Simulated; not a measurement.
# Ga2TeO3: what a guessed cell relaxes into, part 2 of 2

The task: take a trial cell of Ga2TeO3 to zero force and stress.

DFT PBE, scalar-relativistic, plane waves, PAW. Earlier steps stand in the parts before.

### 4 Coarse relaxation, continued

The end of the coarse run is made exact in the group found at a tolerance of 0.06 Å and reduced to its primitive cell.

input.yaml reads:

```yaml
crystal:
  lattice:
    - [5.5902237768, 0.0, 0.0]
    - [-2.7951118884, 4.8412758035, 0.0]
    - [0.0, 0.0, 2.793205391]
  atoms:
    - { symbol: Ga, position: [0.3333333333, 0.6666666667, 0.0] }
    - { symbol: Ga, position: [0.6666666667, 0.3333333333, 0.0] }
    - { symbol: Te, position: [0.0, 0.0, 0.0] }
    - { symbol: O, position: [0.5, 0.0, 0.5] }
    - { symbol: O, position: [0.5, 0.5, 0.5] }
    - { symbol: O, position: [0.0, 0.5, 0.5] }
basis:
  ecutwfc: 420
kpoints:
  mp_grid: { grid: [6, 6, 6] }
hamiltonian:
  xc: pbe
scf:
  occupations: { method: gaussian, width: 0.1 }
  lower_state_search: "off"
output:
  forces: true
  stress: true
  eigenvalues: true
relax:
  adjacent_minimum: "off"
  f_tol: 0.04
  max_steps: 70
  cell: { stress_tol: 0.4 }
```

Run with:

```sh
$ dft run input.yaml --threads 1 --pin off --max-ram 2560MiB --backend cpu --events-out ev --progress --plain --runs-dir out
```

Standard output, shortened:

```text
[...]
relax step   3: F+E_penalty+E_count = -16245.16521887 eV  Δ(F+E_penalty+E_count) = -6.464e-4 eV  max|allowed force component| = 1.778e-17 eV/Å  Δτ_max = 0.0000 Å  P = -0.016 GPa  Ω = 75.712 Å³  stress off target by 3.11e-1 GPa  SCF on the basis re-selected at this cell (its energy is not [...]
SCF converged after 6 iterations
Free energy (F): -16245.165219 eV
[...]
E sigma→0 (E₀):  -16245.146833 eV
Entropy (-TS):   -0.036772 eV (-6.129 meV/atom)
Fermi energy:    11.477276 eV
[...]
--- Forces (eV/Å), atoms counted from 1 ---
  atom   1  Ga    -0.00000000     0.00000000     0.00000000
  atom   2  Ga    -0.00000000    -0.00000000    -0.00000000
  atom   3  Te     0.00000000     0.00000000     0.00000000
  atom   4  O     -0.00000000     0.00000000     0.00000000
  atom   5  O      0.00000000    -0.00000000     0.00000000
[...]
  P = ⅓ Tr σ = -0.0165 GPa (-0.165 kbar)
--- Band table (eV; the first three rows and the last of 28) ---
[...]
--- Relaxed structure (2 steps of the walk, 2 accepted, 1 SCFs on fresh bases) ---
  F+E_penalty+E_count = -16245.16521887 eV   max|allowed force component| = 1.778e-17 eV/Å   (the final SCF, on the basis selected at the relaxed cell)
  cell:  # Å, volume = 75.7118 Å³
    - [5.601712733835846, 0.0, 1.4853284839084456e-34]
    - [-2.800856366917923, 4.851225532204621, -4.48950133987742e-20]
    - [7.421576835435112e-35, -2.5902468387193552e-20, 2.7860649785135996]
  atoms:
    - { symbol: Ga, position: [0.33333333333333326, 0.6666666666666666, 1.715281356719882e-34] }
    - { symbol: Ga, position: [0.6666666666666667, 0.33333333333333326, -1.7528971759461951e-34] }
    - { symbol: Te, position: [-2.7758113622820326e-35, -1.4365525335977584e-35, 7.24454326306137e-71] }
    - { symbol: O, position: [0.5, 2.256949153578792e-36, 0.5] }
    - { symbol: O, position: [0.5, 0.5, 0.5] }
    - { symbol: O, position: [1.3348414856844508e-21, 0.5, 0.5] }
```

Wall time 12 s (1 thread of AMD EPYC 7R43 (Zen 3), shared host); peak memory 0.46 GiB.

### 5 Relaxation on the finer mesh

The end of the coarse run is made exact in the group found at a tolerance of 0.06 Å and reduced to its primitive cell.

input.yaml reads:

```yaml
crystal:
  lattice:
    - [5.6017127338, 0.0, 0.0]
    - [-2.8008563669, 4.8512255322, 0.0]
    - [0.0, 0.0, 2.7860649785]
  atoms:
    - { symbol: Ga, position: [0.3333333333, 0.6666666667, 0.0] }
    - { symbol: Ga, position: [0.6666666667, 0.3333333333, 0.0] }
    - { symbol: Te, position: [0.0, 0.0, 0.0] }
    - { symbol: O, position: [0.5, 0.0, 0.5] }
    - { symbol: O, position: [0.5, 0.5, 0.5] }
    - { symbol: O, position: [0.0, 0.5, 0.5] }
basis:
  ecutwfc: 420
kpoints:
  mp_grid: { grid: [12, 12, 14] }
hamiltonian:
  xc: pbe
scf:
  occupations: { method: gaussian, width: 0.1 }
output:
  forces: true
  stress: true
  eigenvalues: true
relax:
  adjacent_minimum: "off"
  f_tol: 0.01
  max_steps: 80
  cell: { stress_tol: 0.05 }
```

Run with:

```sh
$ dft run input.yaml --threads 1 --pin off --max-ram 2560MiB --backend cpu --events-out ev --progress --plain --runs-dir out
```

Standard output, shortened:

```text
Warning: RAYON_NUM_THREADS=1 ignored (pool sized by the plan → 1); use --threads N
[...]
[... 5 set-up lines as earlier in the session ...]
[...]
Crystal: 6 atoms, lattice volume = 75.712 Å³
Basis set: ecut = 420 eV, 1485 PW (Γ), exchange–correlation on 80×80×40 points (8 copies of the dense FFT grid, shifted against one another)
Bands: 36, of which v1, the nominal top of the filled ones, is band 30 counted from 1 (29 counted from 0)
[... 1 set-up line as earlier in the session ...]
Space group: P6/mmm (ITA 191), of the structure as read, at distance tolerance 4.2e-5 Å
k-points: 152 of 2016
[...]
  P = ⅓ Tr σ = 0.0237 GPa (0.237 kbar)
--- Band table (eV; the first three rows and the last of 152) ---
[...]
--- Relaxed structure (3 steps of the walk, 3 accepted, 1 SCFs on fresh bases) ---
  F+E_penalty+E_count = -16245.09031601 eV   max|allowed force component| = 1.985e-17 eV/Å   (the final SCF, on the basis selected at the relaxed cell)
  cell:  # Å, volume = 75.7157 Å³
    - [5.59170470230068, 0.0, 1.0625814522331792e-35]
    - [-2.79585235115034, 4.84255832265329, 1.658518280956521e-19]
    - [5.284849672850371e-36, 9.524891531258273e-20, 2.796190123686386]
  atoms:
    - { symbol: Ga, position: [0.3333333333333333, 0.6666666666666667, 2.527783052008247e-34] }
    - { symbol: Ga, position: [0.6666666666666667, 0.3333333333333333, -2.6481536735324493e-34] }
    - { symbol: Te, position: [-4.219126904132417e-36, -9.632041685136193e-36, -3.750393029096356e-39] }
    - { symbol: O, position: [0.5, -1.2037062152420224e-35, 0.49999999999999994] }
    - { symbol: O, position: [0.5, 0.49999999999999994, 0.49999999999999994] }
    - { symbol: O, position: [-2.776049289844547e-17, 0.49999999999999994, 0.49999999999999994] }
```

Run time: 75 s. Hardware: 1 thread of AMD EPYC 7R43 (Zen 3), shared host; peak memory 0.64 GiB.

The steps of the relaxation:

| step | energy from step 1 (eV/cell) | largest force component (eV/Å) | pressure (GPa) | volume (Å³) |
| --- | --- | --- | --- | --- |
| 1 | 0.0000 | 0.0000 | 0.21 | 75.71 |
| 2 | -0.0011 | 0.0000 | 0.14 | 75.58 |
| 3 | -0.0014 | 0.0000 | 0.02 | 75.72 |
| 4 | -0.0013 | 0.0000 | 0.02 | 75.72 |

Step 1 is the start. Step 4 repeats the geometry before it on a plane-wave basis chosen anew for that cell, so its energy need not be comparable with the rows above.

|  | before | after | change |
| --- | --- | --- | --- |
| a (Å) | 5.602 | 5.592 | -0.2 % |
| b (Å) | 5.602 | 5.592 | -0.2 % |
| c (Å) | 2.786 | 2.796 | +0.4 % |
| volume (Å³/atom) | 12.62 | 12.62 | 0.0 % |
| shortest distance (Å) | 2.134 | 2.135 | +0.1 % |
| space group (0.01 Å) | P6/mmm | P6/mmm | same |

Forces and stress were held to the start's 24 operations: a distortion of lower symmetry was not tested.

### 6 What came out

The summary covers parts 1 to 2. Changes of volume or cell count from the first structure of part 1.

| quantity | value |
| --- | --- |
| symmetry at the end (tolerance 0.05 Å) | space group P6/mmm (No. 191) |
| conventional cell | a = 5.592 Å, b = 5.592 Å, c = 2.796 Å, α = 90.00°, β = 90.00°, γ = 120.00° |
| volume | 12.62 Å³/atom |
| energy over the elements (uncorrected; H, N, O, F and Cl as molecules) | -0.70 eV/atom |
| gap on the mesh | none (metal) |

The space group P6/mmm (No. 191) is kept, and the volume per atom shrinks by 18.9 % from the first guess. It lies below the elements, which doesn't yet make it stable: competing phases were not computed in this session. No finished test with a distortion of lower symmetry is shown, so the end may be a saddle point. Spin-orbit coupling is left out for Te.
